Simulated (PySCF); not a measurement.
# C6H8O2: a tour of settings, part 2 of 2

PySCF 2.14.0. Atoms count from 0.

## Step 5: TDDFT and polarisability: KT2/3-21G in methanol

The job: settings as JSON, then the geometry in Å.

```
{"job": {"kind": "uv", "xc": "KT2", "basis": "3-21G", "solvent": "methanol", "nstates": 25, "ntriplets": 0, "tda": true, "scf": {"level_shift": 0.3, "guess": "sap"}}, "charge": 0, "multiplicity": 1}
C     -1.483078     1.410062    -0.050374
C     -1.094109    -0.014774    -0.457633
C     -1.826103    -1.057234     0.391519
C      0.338446    -0.183232    -0.333150
C      1.530707    -0.299605    -0.216752
C      2.945715    -0.487251    -0.075291
O      3.467990    -1.430021     0.460798
O      3.637600     0.526283    -0.621564
H     -0.958492     2.140333    -0.662185
H     -1.227532     1.586213     0.992200
H     -2.554174     1.551919    -0.175402
H     -1.351665    -0.166764    -1.513641
H     -1.531956    -2.063188     0.101230
H     -1.588499    -0.919086     1.443827
H     -2.901112    -0.955348     0.259472
H      4.588664     0.370635    -0.512970
```

Method: TDA KT2/3-21G, vertical, IEF-PCM methanol (non-equilibrium linear response), core orbitals frozen in the response.

What it wrote:

```text
final grid: 132640 points
cycle   1  E = -381.8433272099  dE =  2.427e+00  |g| = 4.604e+00  |ddm| = 1.021e+01
cycle   2  E = -352.7987661218  dE =  2.904e+01  |g| = 7.954e+00  |ddm| = 2.341e+01
cycle   3  E = -387.5837854782  dE = -3.479e+01  |g| = 1.177e+00  |ddm| = 2.165e+01
cycle   4  E = -387.6303599473  dE = -4.657e-02  |g| = 1.338e+00  |ddm| = 2.855e+00
cycle   5  E = -387.9113466461  dE = -2.810e-01  |g| = 5.227e-01  |ddm| = 1.274e+00
cycle   6  E = -387.9595393028  dE = -4.819e-02  |g| = 2.920e-01  |ddm| = 4.893e-01
cycle   7  E = -387.9781051285  dE = -1.857e-02  |g| = 5.797e-02  |ddm| = 3.439e-01
cycle   8  E = -387.9793430141  dE = -1.238e-03  |g| = 2.079e-02  |ddm| = 1.084e-01
cycle   9  E = -387.9794921940  dE = -1.492e-04  |g| = 1.096e-02  |ddm| = 3.973e-02
cycle  10  E = -387.9795280333  dE = -3.584e-05  |g| = 4.778e-03  |ddm| = 2.151e-02
cycle  11  E = -387.9795353646  dE = -7.331e-06  |g| = 1.208e-03  |ddm| = 1.005e-02
cycle  12  E = -387.9795365574  dE = -1.193e-06  |g| = 6.583e-04  |ddm| = 2.983e-03
cycle  13  E = -387.9795368984  dE = -3.409e-07  |g| = 4.026e-04  |ddm| = 1.330e-03
cycle  14  E = -387.9795370062  dE = -1.079e-07  |g| = 2.167e-04  |ddm| = 7.391e-04
cycle  15  E = -387.9795370377  dE = -3.147e-08  |g| = 1.412e-04  |ddm| = 4.114e-04
cycle  16  E = -387.9795370489  dE = -1.126e-08  |g| = 8.470e-05  |ddm| = 1.955e-04
cycle  17  E = -387.9795370529  dE = -3.940e-09  |g| = 4.157e-05  |ddm| = 1.155e-04
cycle  18  E = -387.9795370541  dE = -1.183e-09  |g| = 2.230e-05  |ddm| = 6.718e-05
cycle  19  E = -387.9795370544  dE = -3.663e-10  |g| = 1.463e-05  |ddm| = 3.624e-05
level shift removed, Fock matrix diagonalised once more
converged SCF energy = -387.9795370544

Static polarisability (au): isotropic 81.117, principal 48.784 66.733 127.834

Singlet excitations
state   eV       nm        f      main configurations
  1   4.7343    261.9   0.00064   H->L 1.00
  2   5.6173    220.7   0.00033   H-2->L 1.00
  3   5.9148    209.6   0.12412   H-1->L 0.67, H->L+1 0.27
  4   6.6857    185.4   0.11959   H-3->L 0.46, H->L+1 0.28, H-2->L+1 0.14
  5   6.9409    178.6   0.00113   H-4->L 0.97
  6   7.0868    175.0   0.00362   H-1->L+1 0.96
  7   7.1253    174.0   0.00985   H-5->L 0.80, H-3->L 0.09
  8   7.4692    166.0   0.12480   H-6->L 0.29, H-3->L 0.21, H->L+1 0.16
  9   7.5584    164.0   0.00381   H-3->L+1 0.88
 10   7.6148    162.8   0.01026   H-6->L 0.61, H-2->L+1 0.13, H-3->L+1 0.10
 11   7.8239    158.5   0.00137   H-8->L 0.96
 12   7.9342    156.3   0.00473   H-7->L 0.94
 13   8.4247    147.2   0.35536   H->L+2 0.39, H-2->L+1 0.19, H-4->L+1 0.14
 14   8.5220    145.5   0.24831   H->L+2 0.59, H-4->L+1 0.15, H-2->L+1 0.08
 15   8.7690    141.4   0.01641   H-5->L+1 0.39, H-4->L+1 0.38, H-9->L 0.20
 16   8.8313    140.4   0.00905   H-9->L 0.65, H-5->L+1 0.34
 17   8.9555    138.4   0.03408   H->L+3 0.47, H-4->L+1 0.15, H-5->L+1 0.13
 18   9.0488    137.0   0.21396   H->L+3 0.41, H-1->L+2 0.14, H->L+4 0.12
 19   9.0772    136.6   0.06448   H->L+4 0.81
 20   9.3441    132.7   0.11259   H-6->L+1 0.38, H-1->L+2 0.37, H-1->L+4 0.12
 21   9.3747    132.3   0.03782   H-2->L+2 0.48, H-6->L+1 0.29, H-1->L+2 0.11
 22   9.4479    131.2   0.04920   H-2->L+2 0.50, H-6->L+1 0.24, H-1->L+4 0.12
 23   9.5964    129.2   0.00199   H-1->L+3 0.82, H-1->L+4 0.13
 24   9.6141    129.0   0.01251   H-7->L+1 0.46, H-8->L+1 0.33, H-3->L+2 0.12
 25   9.6275    128.8   0.00706   H-8->L+1 0.60, H-7->L+1 0.23, H-3->L+2 0.08
```

Wall time 19 s (1 thread of Arm Neoverse N1, shared host); peak memory 0.69 GiB.

Frontier orbitals and where they lie:

```csv
orbital,eV,atoms
HOMO−3,-7.38,"O7 63 %, O6 30 %"
HOMO−2,-7.18,"C4 36 %, C3 20 %, O6 20 %"
HOMO−1,-6.89,"C4 39 %, C3 28 %, O6 16 %"
HOMO,-6.26,"O6 56 %, C3 15 %, C4 13 %"
LUMO,-1.62,"C3 29 %, C5 26 %, O6 22 %"
LUMO+1,0.14,"C3 38 %, C4 34 %, C2 6 %"
LUMO+2,2.19,"C4 16 %, C5 14 %, H11 12 %"
```

With each of the 25 states as a Gaussian band of 0.4 eV half-width at 1/e, the curve within the window shown has maxima at 209 nm (ε 5,200), 185 nm (ε 5,300), 166 nm (ε 6,100), 145 nm (ε 27,000) L/(mol cm). Beyond the last state computed it falls off for lack of states. The curve at chosen wavelengths:

nm, ε (L/mol/cm) and a bar:
```
      125       1823 ##
      132      14586 ################
      139      21417 ########################
      146      26644 ##############################
      153      12011 ##############
      160       4909 ######
      167       6029 #######
      174       4604 #####
      181       4969 ######
      188       5060 ######
      195       3979 ####
      202       4412 #####
      209       5163 ######
      216       4209 #####
      223       2330 ###
      230        929 #
      237        288 
      244         81 
      251         34 
      258         28 
      265         26 
      272         22 
      279         15 
      286         10 
      293          5 
      300          3
```

Further results of this job:

```csv
property,computed
dipole moment (D),2.73
polarisability (Å³),12.02
HOMO–LUMO gap (eV),4.64
−ε(HOMO) (eV),6.26
```

## Step 6: Excited states and response: PBE0/STO-3G

Settings changed since step 5:

```diff
@@ -1,2 +1,2 @@
-{"job": {"kind": "uv", "xc": "KT2", "basis": "3-21G", "solvent": "methanol", "nstates": 25, "ntriplets": 0, "tda": true, "scf": {"level_shift": 0.3, "guess": "sap"}}, "charge": 0, "multiplicity": 1}
+{"job": {"kind": "uv", "xc": "PBE0", "basis": "STO-3G", "nstates": 25, "ntriplets": 0, "tda": true, "scf": {"aux": "def2-qzvpp-jkfit"}}, "charge": 0, "multiplicity": 1}
 C     -1.483078     1.410062    -0.050374
```

With the program's defaults for keys left out, this is: TDA PBE0/STO-3G, vertical, gas phase, core orbitals frozen in the response.

What it wrote:

```text
final grid: 132640 points
cycle   1  E = -378.3149713089  dE =  1.562e+00  |g| = 7.658e-01  |ddm| = 5.372e+00
cycle   2  E = -377.9764477993  dE =  3.385e-01  |g| = 1.411e+00  |ddm| = 2.418e+00
cycle   3  E = -378.4642700020  dE = -4.878e-01  |g| = 3.864e-01  |ddm| = 1.811e+00
cycle   4  E = -378.5068945544  dE = -4.262e-02  |g| = 7.391e-02  |ddm| = 5.582e-01
cycle   5  E = -378.5085172233  dE = -1.623e-03  |g| = 1.190e-02  |ddm| = 9.713e-02
cycle   6  E = -378.5085605398  dE = -4.332e-05  |g| = 4.927e-03  |ddm| = 1.991e-02
cycle   7  E = -378.5085659010  dE = -5.361e-06  |g| = 2.209e-03  |ddm| = 6.763e-03
cycle   8  E = -378.5085672218  dE = -1.321e-06  |g| = 3.033e-04  |ddm| = 2.413e-03
cycle   9  E = -378.5085672491  dE = -2.732e-08  |g| = 7.120e-05  |ddm| = 4.442e-04
cycle  10  E = -378.5085672508  dE = -1.747e-09  |g| = 1.264e-05  |ddm| = 1.121e-04
cycle  11  E = -378.5085672509  dE = -5.230e-11  |g| = 1.560e-06  |ddm| = 2.067e-05
converged SCF energy = -378.5085672509

Static polarisability (au): isotropic 37.943, principal 19.348 30.311 64.169

Singlet excitations
state   eV       nm        f      main configurations
  1   4.7085    263.3   0.00049   H->L 0.98
  2   6.5762    188.5   0.00016   H-3->L 0.97
  3   7.2597    170.8   0.07506   H-2->L 0.38, H->L+1 0.29, H-1->L 0.21
  4   7.7726    159.5   0.08435   H-2->L 0.41, H->L+1 0.27, H-1->L 0.19
  5   8.2021    151.2   0.00126   H-2->L+1 0.57, H-1->L+1 0.40
  6   8.4464    146.8   0.00009   H-4->L 0.95
  7   8.9194    139.0   0.10449   H-1->L 0.36, H->L+1 0.35, H-3->L+1 0.10
  8   9.0225    137.4   0.00058   H-1->L+1 0.57, H-2->L+1 0.40
  9   9.9144    125.1   0.00144   H->L+2 0.94
 10  10.2717    120.7   0.42485   H-3->L+1 0.26, H-2->L+2 0.25, H-6->L 0.19
 11  10.4415    118.7   0.00745   H-5->L 0.85, H-6->L 0.10
 12  10.6753    116.1   0.06492   H-6->L 0.58, H-7->L 0.22
 13  10.8517    114.3   0.01577   H-7->L 0.67, H-6->L 0.09
 14  11.0222    112.5   0.00375   H-3->L+2 0.87
 15  11.1943    110.8   0.01544   H-4->L+1 0.83
 16  11.3257    109.5   0.02453   H-9->L 0.88
 17  11.4890    107.9   0.03760   H-1->L+2 0.47, H->L+3 0.22, H-10->L 0.15
 18  11.6948    106.0   0.00038   H-8->L 0.98
 19  12.2197    101.5   0.33206   H->L+3 0.68, H-1->L+2 0.13
 20  12.3465    100.4   0.00415   H-11->L 0.81, H-5->L+1 0.11
 21  12.4379     99.7   0.02855   H-6->L+1 0.57, H-5->L+1 0.23, H-11->L 0.10
 22  12.4706     99.4   0.17508   H-6->L+1 0.37, H-5->L+1 0.28, H-10->L 0.09
 23  12.4899     99.3   0.00560   H-1->L+3 0.77, H-2->L+3 0.08
 24  12.6174     98.3   0.08378   H-10->L 0.36, H-5->L+1 0.21, H-7->L+1 0.19
 25  12.8648     96.4   0.06579   H-7->L+1 0.71, H->L+4 0.10
```

Wall time 9.4 s (1 thread of Arm Neoverse N1, shared host).

In short: HOMO -4.63 eV, LUMO 2.36 eV; lowest singlet 4.71 eV.

## Step 7: Run by run: NMR shifts

Isotropic shieldings (ppm) of some atoms, chosen among heavy atoms and hydrogens apart, with basis size and wall time:

```csv
run,C5,C3,C4,H15,H11,O6,O7,functions,time
PBE0/pcSseg-1,28.6,83.4,108.9,25.54,29.06,-116.7,118.7,176,43 s
HSE06/pcSseg-1,27.6,82.6,108.2,25.56,29.05,-118.0,117.6,176,58 s
PBE0/aug-cc-pVDZ in methanol,42.8,96.8,127.7,24.77,28.71,-40.3,139.0,256,65 s
```

## Step 8: Side by side: electronic excitations

Excitations and ground-state properties, with basis size and wall time:

```csv
run,lowest singlet (eV),brightest (eV),f,gap (eV),α (Å³),μ (D),functions,time
KT2/3-21G in methanol,4.73,8.42,0.355,4.64,12.02,2.73,88,19 s
PBE0/STO-3G,4.71,10.27,0.425,6.99,5.62,1.32,48,9.4 s
```

## Step 9: What came out

The summary covers parts 1 to 2.

| quantity | value |
| --- | --- |
| ¹³C shifts against TMS (PBE0/pcSseg-1, means over atoms taken as alike) | 158.3, 103.5, 78.0, 24.4, 23.3 ppm |
| ¹H shifts against TMS (PBE0/pcSseg-1, means over atoms taken as alike) | 6.18, 2.66, 1.32 ppm |
| ¹⁷O shifts against H2O (PBE0/pcSseg-1) | 452.8, 217.4 ppm |
| lowest singlet (KT2/3-21G) | 4.73 eV (262 nm), f = 0.001 |
| brightest single state of those computed | state 13, 8.42 eV, f = 0.355 |
| range of the shielding of O6 | -118.0 to -40.3 ppm |
| range of the lowest singlet | 4.71 to 4.73 eV |
| property runs in this session | 5, of which 0 failed and 1 gave unsound results |

Single values in the summary come from the first sound run of each kind (PBE0/pcSseg-1; KT2/3-21G), which need not be the best level. At PBE0/pcSseg-1: The largest span, 625 ppm, is at O6, where the paramagnetic term is -520 ppm. The lowest singlet, at 4.73 eV, is HOMO→LUMO 1.00 and is dark; of the 25 states computed, the strongest absorption comes from state 13 at 8.42 eV. The basis of KT2/3-21G has no diffuse functions, so Rydberg states are missing and the high states are unreliable. In ppm, O6 moves most: its shielding spreads over 77.7 ppm, from -118.0 (HSE06/pcSseg-1) to -40.3 (PBE0/aug-cc-pVDZ in methanol). The lowest singlet runs from 4.71 eV (PBE0/STO-3G) to 4.73 eV (KT2/3-21G in methanol), while the orbital gap spans 4.64 to 6.99 eV. A minimal basis can't describe excited states, so its value is no measure of the functional. The lowest state need not be the same one in every run. The runs solved for a few states only, so the brightest column depends on that window.
